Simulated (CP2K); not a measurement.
# CH6N2Te (SMILES NC(N)[TeH]) at PM6

What is the vertical electron affinity of CH6N2Te at PM6? Input form: an ASE script.

Program for the calculation: CP2K 2026.2.

2 further runs of the same task are left out: 1 that didn't finish, 1 set aside as unsound or not needed.

**1. Starting point**

The species is CH6N2Te (10 atoms), meant as a singlet with charge 0. SMILES: `NC(N)[TeH]`. The shape comes from GFN2-xTB, which is rough for such elements, and wasn't checked as a minimum. This is one conformer, not always the lowest.

Bond lengths: N1–C2 1.432 Å, C2–N3 1.434 Å, C2–Te4 2.224 Å, N1–H5 1.015 Å, N1–H6 1.012 Å, C2–H7 1.089 Å, N3–H8 1.015 Å, N3–H9 1.016 Å, Te4–H10 1.656 Å. Some angles: N1–C2–N3 113.0°, N1–C2–Te4 116.5°, N3–C2–Te4 103.5°, N1–C2–H7 108.0°, N3–C2–H7 108.7°, Te4–C2–H7 106.8°, C2–N1–H5 111.9°, C2–N1–H6 112.1°, C2–N3–H8 110.7°, C2–N3–H9 109.5°.

**2. Energy and forces at PM6**

run.py reads:

```python
import numpy as np
from ase import Atoms
from ase.calculators.cp2k import CP2K

atoms = Atoms(['N', 'C', 'N', 'Te', 'H', 'H', 'H', 'H', 'H', 'H'],
              positions=[(-0.947900, 0.688310, 0.321150),
                         (0.298100, -0.013570, 0.256690),
                         (0.175130, -1.404840, 0.583320),
                         (1.325290, -0.033480, -1.716050),
                         (-1.609340, 0.348230, -0.369350),
                         (-0.829810, 1.685930, 0.199880),
                         (0.983390, 0.451980, 0.962840),
                         (-0.050680, -1.524820, 1.565780),
                         (-0.585020, -1.812890, 0.047630),
                         (1.240850, 1.615150, -1.851880)])
atoms.set_cell([12.9, 13.5, 13.4])
atoms.center()
inp = """
&FORCE_EVAL
  METHOD QS
  &DFT
    CHARGE 0
    MULTIPLICITY 1
    &QS
      METHOD PM6
      EPS_DEFAULT 1.0E-10
      &SE
        &COULOMB
          CUTOFF [angstrom] 50
          RC_RANGE [angstrom] 0
        &END COULOMB
        &EXCHANGE
          CUTOFF [angstrom] 50
          RC_RANGE [angstrom] 0
        &END EXCHANGE
      &END SE
    &END QS
    ! isolated system
    &POISSON
      PERIODIC NONE
      POISSON_SOLVER ANALYTIC
    &END POISSON
    &SCF
      SCF_GUESS ATOMIC
      EPS_SCF 1.0E-06
      MAX_SCF 80
      ADDED_MOS 2
      &DIAGONALIZATION
        ALGORITHM STANDARD
      &END DIAGONALIZATION
      &MIXING
        METHOD DIRECT_P_MIXING
        ALPHA 0.4
      &END MIXING
    &END SCF
    ! extra output
    &PRINT
      &MOMENTS
        PERIODIC F
        REFERENCE COM
        MAX_MOMENT 1
      &END MOMENTS
      &MO ON
        ENERGIES T
        OCCUPATION_NUMBERS T
        NDIGITS 6
        &EACH
          QS_SCF 0
        &END EACH
        ADD_LAST NUMERIC
      &END MO
      &HIRSHFELD OFF
      &END HIRSHFELD
    &END PRINT
  &END DFT
  &SUBSYS
  &END SUBSYS
&END FORCE_EVAL
"""
calculator = CP2K(command="cp2k.psmp -s", label="qs", inp=inp, basis_set=None, basis_set_file=None, potential_file=None, pseudo_potential=None, xc=None, cutoff=None, max_scf=None, charge=None, uks=False,
            force_eval_method=None, print_level="LOW", poisson_solver=None, stress_tensor=False)
atoms.calc = calculator
print("E / eV:", round(atoms.get_potential_energy(), 6))
forces = atoms.get_forces()
print(np.array2string(forces, precision=5, suppress_small=True))
print("largest force / (eV/A): %.4f" % np.linalg.norm(forces, axis=1).max())
```

Launch:

```bash
OMP_NUM_THREADS=1 python run.py
```

The program printed:

```text
E / eV: -865.100511
[[-1.76078  1.05885  0.01002]
 [ 1.90578  0.44739 -1.43536]
 [-0.26437 -1.80444  0.3793 ]
 [ 0.24291 -1.06942 -0.14403]
 [-0.37213  0.14389 -0.02526]
 [-0.27656  0.22934  0.09424]
 [ 0.78446  0.56844  1.0581 ]
 [-0.05663 -0.19687  0.24161]
 [-0.19249 -0.54038  0.05261]
 [-0.0102   1.16322 -0.23125]]
largest force / (eV/A): 2.4274
```

qs.out:

```text
CP2K| version string:                                       CP2K version 2026.2
 CP2K| Input file name                                                    qs.inp

[... 19 lines left out ...]
 *** WARNING in qs_kind_types.F:2264 :: Information provided in the input ***
[... 5 lines left out ...]
 *** WARNING in qs_kind_types.F:2264 :: Information provided in the input ***
[... 77 lines left out ...]
  *** SCF run converged in    19 steps ***
[... 9 lines left out ...]
  Heat of formation [kcal/mol]:                                21.23114115630896
[... 14 lines left out ...]
 SE_DIPOLE| Moment [a.u.]           0.61778785      -1.13731282       0.12767139
[... 1 line left out ...]
 SE_DIPOLE| Derivative [a.u.]       0.00000000       0.00000000       0.00000000
[... 27 lines left out ...]
 -------------------------------------------------------------------------------
```

Wall time 0.99 s (1 thread of Arm Neoverse V1, shared host).

**3. The doublet anion**

run.py reads:

```python
import numpy as np
from ase import Atoms
from ase.calculators.cp2k import CP2K

atoms = Atoms(['N', 'C', 'N', 'Te', 'H', 'H', 'H', 'H', 'H', 'H'],
              positions=[(-0.947900, 0.688310, 0.321150),
                         (0.298100, -0.013570, 0.256690),
                         (0.175130, -1.404840, 0.583320),
                         (1.325290, -0.033480, -1.716050),
                         (-1.609340, 0.348230, -0.369350),
                         (-0.829810, 1.685930, 0.199880),
                         (0.983390, 0.451980, 0.962840),
                         (-0.050680, -1.524820, 1.565780),
                         (-0.585020, -1.812890, 0.047630),
                         (1.240850, 1.615150, -1.851880)])
atoms.set_cell([12.9, 13.5, 13.4])
atoms.center()
cp2k_input = """
&FORCE_EVAL
    METHOD Quickstep
    &DFT
        CHARGE -1
        MULTIPLICITY 2
        SPIN_POLARIZED T
        &QS
            METHOD PM6
            EPS_DEFAULT 1.0E-10
            &SE
                &COULOMB
                    CUTOFF [angstrom] 50
                    RC_RANGE [angstrom] 0
                &END COULOMB
                &EXCHANGE
                    CUTOFF [angstrom] 50
                    RC_RANGE [angstrom] 0
                &END EXCHANGE
            &END SE
        &END QS
        &POISSON
            PERIODIC NONE
            POISSON_SOLVER ANALYTIC
        &END POISSON
        &SCF
            SCF_GUESS ATOMIC
            EPS_SCF 1.0E-06
            MAX_SCF 80
            ADDED_MOS 4
            &DIAGONALIZATION
                ALGORITHM STANDARD
            &END DIAGONALIZATION
            &MIXING
                METHOD DIRECT_P_MIXING
                ALPHA 0.4
            &END MIXING
        &END SCF
        &PRINT
            &MOMENTS
                PERIODIC F
                REFERENCE COM
                MAX_MOMENT 1
            &END MOMENTS
            &MO ON
                ENERGIES T
                OCCUPATION_NUMBERS T
                NDIGITS 6
                &EACH
                    QS_SCF 0
                &END EACH
                ADD_LAST NUMERIC
            &END MO
            &HIRSHFELD OFF
            &END HIRSHFELD
        &END PRINT
    &END DFT
    &SUBSYS
    &END SUBSYS
&END FORCE_EVAL
"""
calculator = CP2K(command="cp2k.psmp -s", label="qs", inp=cp2k_input, basis_set=None, basis_set_file=None, potential_file=None, pseudo_potential=None, xc=None, cutoff=None, max_scf=None, charge=None, uks=False,
            force_eval_method=None, print_level="LOW", poisson_solver=None, stress_tensor=False)
atoms.calc = calculator
print("E / eV:", round(atoms.get_potential_energy(), 6))
forces = atoms.get_forces()
print(np.array2string(forces, precision=5, suppress_small=True))
print("largest force / (eV/A): %.4f" % np.linalg.norm(forces, axis=1).max())
```

Launch:

```bash
OMP_NUM_THREADS=1 python run.py
```

The program printed:

```text
E / eV: -865.382343
[[-2.78241  1.26146  0.8129 ]
 [ 1.76105  0.47869  0.32848]
 [-0.17982 -1.88727  0.43504]
 [ 1.16052 -1.07261 -2.11561]
 [-0.02086  0.2128  -0.21682]
 [-0.06319  0.02226 -0.23145]
 [ 0.57136  0.43474  0.74199]
 [-0.2313  -0.06282  0.0989 ]
 [-0.06071 -0.33249  0.06499]
 [-0.15465  0.94524  0.08158]]
largest force / (eV/A): 3.1613
```

qs.out:

```text
CP2K| version string:                                       CP2K version 2026.2
 CP2K| Input file name                                                    qs.inp

[... 19 lines left out ...]
 *** WARNING in qs_kind_types.F:2264 :: Information provided in the input ***
[... 5 lines left out ...]
 *** WARNING in qs_kind_types.F:2264 :: Information provided in the input ***
[... 87 lines left out ...]
  *** SCF run converged in    21 steps ***
[... 9 lines left out ...]
  Heat of formation [kcal/mol]:                                14.73192083219800
[... 26 lines left out ...]
 SE_DIPOLE| Moment [a.u.]           0.39672653      -0.90735663       0.57525629
[... 1 line left out ...]
 SE_DIPOLE| Derivative [a.u.]       0.00000000       0.00000000       0.00000000
[... 27 lines left out ...]
 -------------------------------------------------------------------------------
```

Wall time 1 s (1 thread of Arm Neoverse V1, shared host).

**4. Summary of results**

Level: PM6.

```
                                         quantity          value
                    singlet CH6N2Te: total energy   -31.79186 Eh
                   singlet CH6N2Te: dipole moment         3.31 D
                     singlet CH6N2Te: HOMO energy       -8.47 eV
                     singlet CH6N2Te: LUMO energy        0.07 eV
                   singlet CH6N2Te: HOMO–LUMO gap        8.53 eV
               singlet CH6N2Te: heat of formation  21.2 kcal/mol
                      doublet anion: total energy   -31.80222 Eh
doublet anion: HOMO energy (highest over α and β)       -0.60 eV
 doublet anion: LUMO energy (lowest over α and β)        7.28 eV
                 doublet anion: heat of formation  14.7 kcal/mol
vertical electron affinity (to the doublet anion)       0.282 eV
```

What this shows: At fixed nuclei the extra electron is bound by 0.28 eV (27.2 kJ/mol). A minimal valence basis can't be trusted even for the sign of an electron affinity.
